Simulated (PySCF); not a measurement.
**ThH2: relaxation and vibrations of the singlet**

Aim: relax ThH2 as a singlet from a bent start, check by its vibrations whether the end is a minimum, and collect its spectrum and constants.

Program: PySCF 2.14.0. Level of theory: PBE0, basis Th Stuttgart RSC 1997 with ECP60, H def2-TZVP, scalar-relativistic core potentials, no spin–orbit coupling, density fitting. These are calculated values, not measurements.

### Step 1. The system as given

3 atoms, charge 0, spin multiplicity 1.

Bond lengths: Th1–H2 2.070 Å, Th1–H3 2.070 Å. Angles: H2–Th1–H3 110.0°.

Coordinates in bohr (charge 0 multiplicity 1):
```
Th    0.0000    0.0000    0.0000
H     3.2042    0.0000    2.2437
H    -3.2042    0.0000    2.2437
```

### Step 2. Finding the electronic state

One driver script runs all steps and calls PySCF; scf.py shows how it sets up the SCF of each step. The optimiser is the driver's own. After this first run the driver tries any further starts and a stability analysis.

Input file scf.py:

```python
from pyscf import gto, scf, dft
mol = gto.M(atom='''
Th     0.000000     0.000000     0.000000
H      1.695600     0.000000     1.187300
H     -1.695600     0.000000     1.187300''',
    basis={'Th': 'Stuttgart RSC 1997', 'H': 'def2-TZVP'},
    ecp={'Th': 'Stuttgart RSC 1997'},
    charge=0, spin=0)
mf = dft.RKS(mol, xc='PBE0')
mf.grids.atom_grid = (50, 194)
mf.grids.prune = None
aux = {'Th': 'AutoAux', 'H': 'def2-universal-JKFIT'}  # AutoAux: made from the orbital basis by basis_set_exchange (get_aux=1)
mf = mf.density_fit(auxbasis=aux)
mf.conv_tol = 1e-08
mf.diis_space = 10
mf.max_cycle = 60
mf.verbose = 4
# dm0: spherical densities of the free atoms in this basis, scaled to the electron count
mf.diis, mf.max_cycle = scf.ADIIS(), 15
mf.kernel(dm0)
mf.diis, mf.max_cycle = True, 60
mf.kernel(mf.make_rdm1())
```

Run with:

```
$ OMP_NUM_THREADS=2 python axn.py task.json out
```

Log, shortened:

```text
[... the frontier levels of the middle cycles are left out ...]
init E= -408.396543396104
  HOMO = -0.149689777290234  LUMO = -0.115217974302561  gap/eV = 0.93803
cycle= 1 E= -408.633900134075  delta_E= -0.237  |g|= 0.302  |ddm|=  4.7
  HOMO = -0.17241959410225  LUMO = -0.108486399540023  gap/eV = 1.73971
cycle= 2 E= -408.617805477632  delta_E= 0.0161  |g|= 0.499  |ddm|= 1.44
  HOMO = -0.163766123819519  LUMO = -0.0846264407921031  gap/eV = 2.15350
cycle= 3 E= -408.667086649089  delta_E= -0.0493  |g|= 0.0633  |ddm|= 0.732
cycle= 4 E= -408.667296128807  delta_E= -0.000209  |g|= 0.0593  |ddm|= 0.36
cycle= 5 E= -408.667581612177  delta_E= -0.000285  |g|= 0.028  |ddm|= 0.133
cycle= 6 E= -408.667652192384  delta_E= -7.06e-05  |g|= 0.0189  |ddm|= 0.0977
cycle= 7 E= -408.667704159012  delta_E= -5.2e-05  |g|= 0.00664  |ddm|= 0.0545
cycle= 8 E= -408.667704470101  delta_E= -3.11e-07  |g|= 0.00852  |ddm|= 0.0206
cycle= 9 E= -408.667715222777  delta_E= -1.08e-05  |g|= 0.00141  |ddm|= 0.0126
cycle= 10 E= -408.6677161104  delta_E= -8.88e-07  |g|= 0.00208  |ddm|= 0.00599
cycle= 11 E= -408.667715995307  delta_E= 1.15e-07  |g|= 0.00303  |ddm|= 0.00757
cycle= 12 E= -408.667717337233  delta_E= -1.34e-06  |g|= 0.000601  |ddm|= 0.00459
cycle= 13 E= -408.667717502317  delta_E= -1.65e-07  |g|= 0.000837  |ddm|= 0.00307
cycle= 14 E= -408.667717485585  delta_E= 1.67e-08  |g|= 0.0013  |ddm|= 0.00302
cycle= 15 E= -408.667717729255  delta_E= -2.44e-07  |g|= 0.000263  |ddm|= 0.00224
SCF not converged.
init E= -408.667717729255
cycle= 1 E= -408.667717759303  delta_E= -3e-08  |g|= 0.000403  |ddm|= 0.00115
cycle= 2 E= -408.66771775292  delta_E= 6.38e-09  |g|= 0.000598  |ddm|= 0.00158
cycle= 3 E= -408.66771780623  delta_E= -5.33e-08  |g|= 3.92e-05  |ddm|= 0.000813
cycle= 4 E= -408.66771782366  delta_E= -1.74e-08  |g|= 2.43e-06  |ddm|= 0.00142
cycle= 5 E= -408.667717823697  delta_E= -3.68e-11  |g|= 1.27e-06  |ddm|= 4.39e-05
  HOMO = -0.163010813231828  LUMO = -0.0830085648583172  gap/eV = 2.17697
Extra cycle  E= -408.667717823696  delta_E= 1.19e-12  |g|= 1.62e-06  |ddm|= 1.23e-05
converged SCF energy = -408.667717823696
```

This step, with its further starts and checks, took 9.9 s on 2 threads of Intel Xeon 6975P-C (Granite Rapids), shared host.

The starts that the driver tried:

| start | energy (Eh) |
| --- | --- |
| the minimal-basis guess | -408.667718 |
| a thermally smeared density | -408.667718 |
| a smeared PBE density | -408.667718 |

The test of internal stability and the other starts found no lower closed-shell solution.

### Step 3. Bent start, singlet: relaxation

The program finds C2v symmetry in the start, which this walk keeps. The walk stops when the largest gradient is under 0.0003 Eh/bohr and the energy has settled too.

scf.py: that of step 2 with these lines changed.

```diff
@@ -3,3 +3,3 @@
-Th     0.000000     0.000000     0.000000
-H      1.695600     0.000000     1.187300
-H     -1.695600     0.000000     1.187300''',
+Th     0.000000     0.000000    -0.010225
+H      1.695600     0.000000     1.177075
+H     -1.695600     0.000000     1.177075''',
@@ -18,5 +18 @@
-# dm0: spherical densities of the free atoms in this basis, scaled to the electron count
-mf.diis, mf.max_cycle = scf.ADIIS(), 15
-mf.kernel(dm0)
-mf.diis, mf.max_cycle = True, 60
-mf.kernel(mf.make_rdm1())
+mf.kernel()
```

Steps of the walk:

| step | energy (Eh) | change (kJ/mol) | largest symmetric gradient (Eh/bohr) |
| --- | --- | --- | --- |
| 0 | -408.667718 | 0.00 | 0.02124 |
| 1 | -408.670016 | -6.03 | 0.01442 |
| 2 | -408.671841 | -10.83 | 0.00096 |
| 3 | -408.671848 | -10.84 | 0.00024 |
| 4 | -408.671849 | -10.85 | 0.00008 |

The walk took 10 s.

After 4 steps and 10.8 kJ/mol it ends at C2v: Th–H 2.008 Å (×2); H–Th–H 124.2°.

### Step 4. Frequencies

The point is checked on the finer grid, and tightened if its gradient asks for it. The Hessian and the dipole derivatives come from central differences of analytic gradients, with steps of 0.02 bohr.

scf.py: that of step 3 with these lines changed.

```diff
@@ -3,3 +3,3 @@
-Th     0.000000     0.000000    -0.010225
-H      1.695600     0.000000     1.177075
-H     -1.695600     0.000000     1.177075''',
+Th     0.000000     0.000000    -0.009561
+H      1.773474     0.000000     0.932202
+H     -1.773474     0.000000     0.932202''',
@@ -10 +10 @@
-mf.grids.atom_grid = (50, 194)
+mf.grids.atom_grid = (75, 302)
@@ -14 +14 @@
-mf.conv_tol = 1e-08
+mf.conv_tol = 1e-10
```

The driver hands on the density of the step before, so the log starts near convergence.

Log of the central SCF (cycles and frontier levels):

```text
init E= -408.671795395863
  HOMO = -0.165976765524052  LUMO = -0.0811596490711948  gap/eV = 2.30799
cycle= 1 E= -408.671795395865  delta_E= -2.22e-12  |g|= 3.56e-06  |ddm|= 1.03e-05
  HOMO = -0.165976698974772  LUMO = -0.0811596203612733  gap/eV = 2.30799
Extra cycle  E= -408.671795395863  delta_E= 1.82e-12  |g|= 5.4e-06  |ddm|= 1.42e-05
converged SCF energy = -408.671795395863
```

The whole step took 31 s.

Geometry: C2v; Th–H 2.008 Å (×2); H–Th–H 124.1°.

Modes, for the most abundant isotopes:

```
symmetry  ω (cm⁻¹)  IR (km/mol)  μ (u)
      a1       582          3.2   1.01
      b2      1540          530   1.01
      a1      1579         84.0   1.01
```

No imaginary mode, so this is a minimum.

Constants and moments:

| Item | Value |
| --- | --- |
| Dipole moment | 1.32 D |
| Highest occupied level | -4.52 eV |
| Lowest empty level | -2.21 eV |
| Rotational constants | 9.512, 2.659, 2.078 cm⁻¹ |
| Zero-point energy | 22.1 kJ/mol |
| Principal polarisabilities | 96.0, 132.5, 145.2 bohr³ |
| Principal traceless quadrupole moments about the centre of mass | -1.30, 0.53, 0.77 D Å |
| Entropy at 298.15 K and 1 bar | 240.5 J/(mol K) |
| Heat capacity Cp at 298.15 K | 38.2 J/(mol K) |
| Enthalpy at 298.15 K above 0 K | 10.38 kJ/mol |
| Rotational symmetry number | 2 |

Charges (e) and bond orders:

```
atom  Mulliken  Löwdin  polar tensor  Mayer order to Th1
 Th1      0.29    0.28          0.52                   –
H2,3     -0.14   -0.14         -0.26                0.98
```

Outer orbital energies (eV). occupied: -96.06, -48.63, -24.90, -24.87, -24.80, -8.60, -7.56, -4.52; empty: -2.21, -2.20, -1.98, -1.50.

Mulliken populations on Th1 (outside its core potential): s 5.57, p 12.15, d 11.74, f 0.25.

### Step 5. A spin-polarised start

A stability analysis found the closed shell of the lowest minimum unstable towards spin polarisation, so the unrestricted solution is followed.

The program finds C2v symmetry in the start, which may break.

scf.py: that of step 4 with these lines changed.

```diff
@@ -3,3 +3,3 @@
-Th     0.000000     0.000000    -0.009561
-H      1.773474     0.000000     0.932202
-H     -1.773474     0.000000     0.932202''',
+Th     0.000000     0.000000    -0.008110
+H      1.773474     0.000000     0.933653
+H     -1.773474     0.000000     0.933653''',
@@ -9,2 +9,2 @@
-mf = dft.RKS(mol, xc='PBE0')
-mf.grids.atom_grid = (75, 302)
+mf = dft.UKS(mol, xc='PBE0')
+mf.grids.atom_grid = (50, 194)
@@ -14 +14 @@
-mf.conv_tol = 1e-10
+mf.conv_tol = 1e-08
```

Steps of the walk:

| step | energy (Eh) | change (kJ/mol) | largest gradient (Eh/bohr) |
| --- | --- | --- | --- |
| 0 | -408.678186 | 0.00 | 0.00550 |
| 1 | -408.678326 | -0.37 | 0.00343 |
| 2 | -408.678415 | -0.60 | 0.00005 |

The walk took 7.7 s.

Positions (Å) and forces (eV/Å) along the way:

```
step 0
Th   0.000   0.000  -0.008   0.000   0.000  -0.283
H    1.773   0.000   0.934   0.135   0.000   0.141
H   -1.773   0.000   0.934  -0.135   0.000   0.141
step 1
Th   0.000   0.000  -0.020   0.000   0.000  -0.177
H    1.772   0.000   0.940   0.082   0.000   0.088
H   -1.772   0.000   0.940  -0.082   0.000   0.088
step 2
Th   0.000   0.000  -0.041   0.000   0.000   0.000
H    1.769   0.000   0.950  -0.003   0.000   0.000
H   -1.769   0.000   0.950   0.003   0.000   0.000
```

End point (C2v, 2 steps, 0.6 kJ/mol gained): Th–H 2.027 Å (×2); H–Th–H 121.5°.

### Step 6. Vibrations and properties at this point

The same treatment as at the point before.

scf.py: that of step 5 with these lines changed.

```diff
@@ -3,3 +3,3 @@
-Th     0.000000     0.000000    -0.008110
-H      1.773474     0.000000     0.933653
-H     -1.773474     0.000000     0.933653''',
+Th     0.000000     0.000000    -0.008537
+H      1.768551     0.000000     0.982784
+H     -1.768551    -0.000000     0.982783''',
@@ -10 +10 @@
-mf.grids.atom_grid = (50, 194)
+mf.grids.atom_grid = (75, 302)
@@ -14 +14 @@
-mf.conv_tol = 1e-08
+mf.conv_tol = 1e-10
```

SCF at the final geometry:

```text
init E= -408.678380591198
[... the frontier-level lines of each cycle are left out ...]
cycle= 1 E= -408.678380591226  delta_E= -2.77e-11  |g|= 2.21e-06  |ddm|= 1.37e-05
Extra cycle  E= -408.678380591253  delta_E= -2.72e-11  |g|= 3.04e-06  |ddm|= 1.35e-05
converged SCF energy = -408.678380591253  <S^2> = 0.73359505  2S+1 = 1.9835272
```

The whole step took 46 s on 2 threads of Intel Xeon 6975P-C (Granite Rapids), shared host.

Geometry: C2v; Th–H 2.027 Å (×2); H–Th–H 121.5°.

Modes, for the most abundant isotopes:

| ω (cm⁻¹) | IR (km/mol) | μ (u) |
| --- | --- | --- |
| 557 | 11.6 | 1.01 |
| 1511 | 637 | 1.01 |
| 1534 | 138 | 1.01 |

No imaginary mode, so this is a minimum.

The SCF density has lower symmetry than the nuclear frame, so the modes carry no labels.

Constants and moments:

```yaml
Dipole_moment: 1.59 D
Highest_occupied_level: -4.61 eV
Lowest_empty_level: -1.87 eV
Rotational_constants: 8.584, 2.674, 2.039 cm⁻¹
Zero-point_energy: 21.5 kJ/mol
Principal_polarisabilities: 91.0, 130.1, 140.5 bohr³
Principal_traceless_quadrupole_moments_about_the_centre_of_mass: -2.40, 0.17, 2.23 D Å
Entropy_at_298.15_K_and_1_bar: 241.2 J/(mol K)
Heat_capacity_Cp_at_298.15_K: 38.5 J/(mol K)
Enthalpy_at_298.15_K_above_0_K: 10.43 kJ/mol
Rotational_symmetry_number: 2
Spin_squared_⟨S²⟩: 0.734
```

Charges (e) and bond orders:

| atom | Mulliken | Löwdin | polar tensor | spin (Mulliken) | Mayer order to Th1 |
| --- | --- | --- | --- | --- | --- |
| Th1 | 0.31 | 0.27 | 0.61 | 0.00 | – |
| H2,3 | -0.15 | -0.14 | -0.30 | 0.00 | 0.97 |

Mulliken populations on Th1 (outside its core potential): s 5.27, p 12.16, d 12.04, f 0.22.

### Step 7. The points found, side by side

| spin | group | bonds | imaginary modes (cm⁻¹) | ΔE (kJ/mol) | with zero-point energy |
| --- | --- | --- | --- | --- | --- |
| broken-symmetry (Ms = 0) | C2v (density of lower symmetry) | Th–H 2.027 Å (×2) | none | 0.0 | 0.0 |
| singlet | C2v | Th–H 2.008 Å (×2) | none | 17.3 | 17.9 |

### Step 8. Summary of results

```
                                          quantity                             value
                                           minimum     broken-symmetry (Ms = 0), C2v
                                          geometry  Th–H 2.027 Å (×2); H–Th–H 121.5°
                                wavenumbers (cm⁻¹)                   557, 1511, 1534
                                     dipole moment                            1.59 D
highest occupied, lowest empty level (either spin)                   -4.61, -1.87 eV
                        polar-tensor charge of Th1                           +0.61 e
                                 zero-point energy                       21.5 kJ/mol
                               entropy at 298.15 K                   241.2 J/(mol K)
                                              ⟨S²⟩                             0.734
```

**Reading.** The bent start keeps its C2v symmetry and ends in a minimum. The determinant is spin-contaminated (⟨S²⟩ = 0.73 against 0.00), so it is no pure spin state. The strongest infrared band lies at 1511 cm⁻¹ (stretch). Only this shape and spin were tried, so other structures or states may lie lower. The determinant is spin-contaminated (⟨S²⟩ = 0.73, pure value 0.00). The SCF density has lower symmetry than the nuclear frame. Spin–orbit coupling, left out here, can matter for elements this heavy.

The search up to here took 1.8 min.
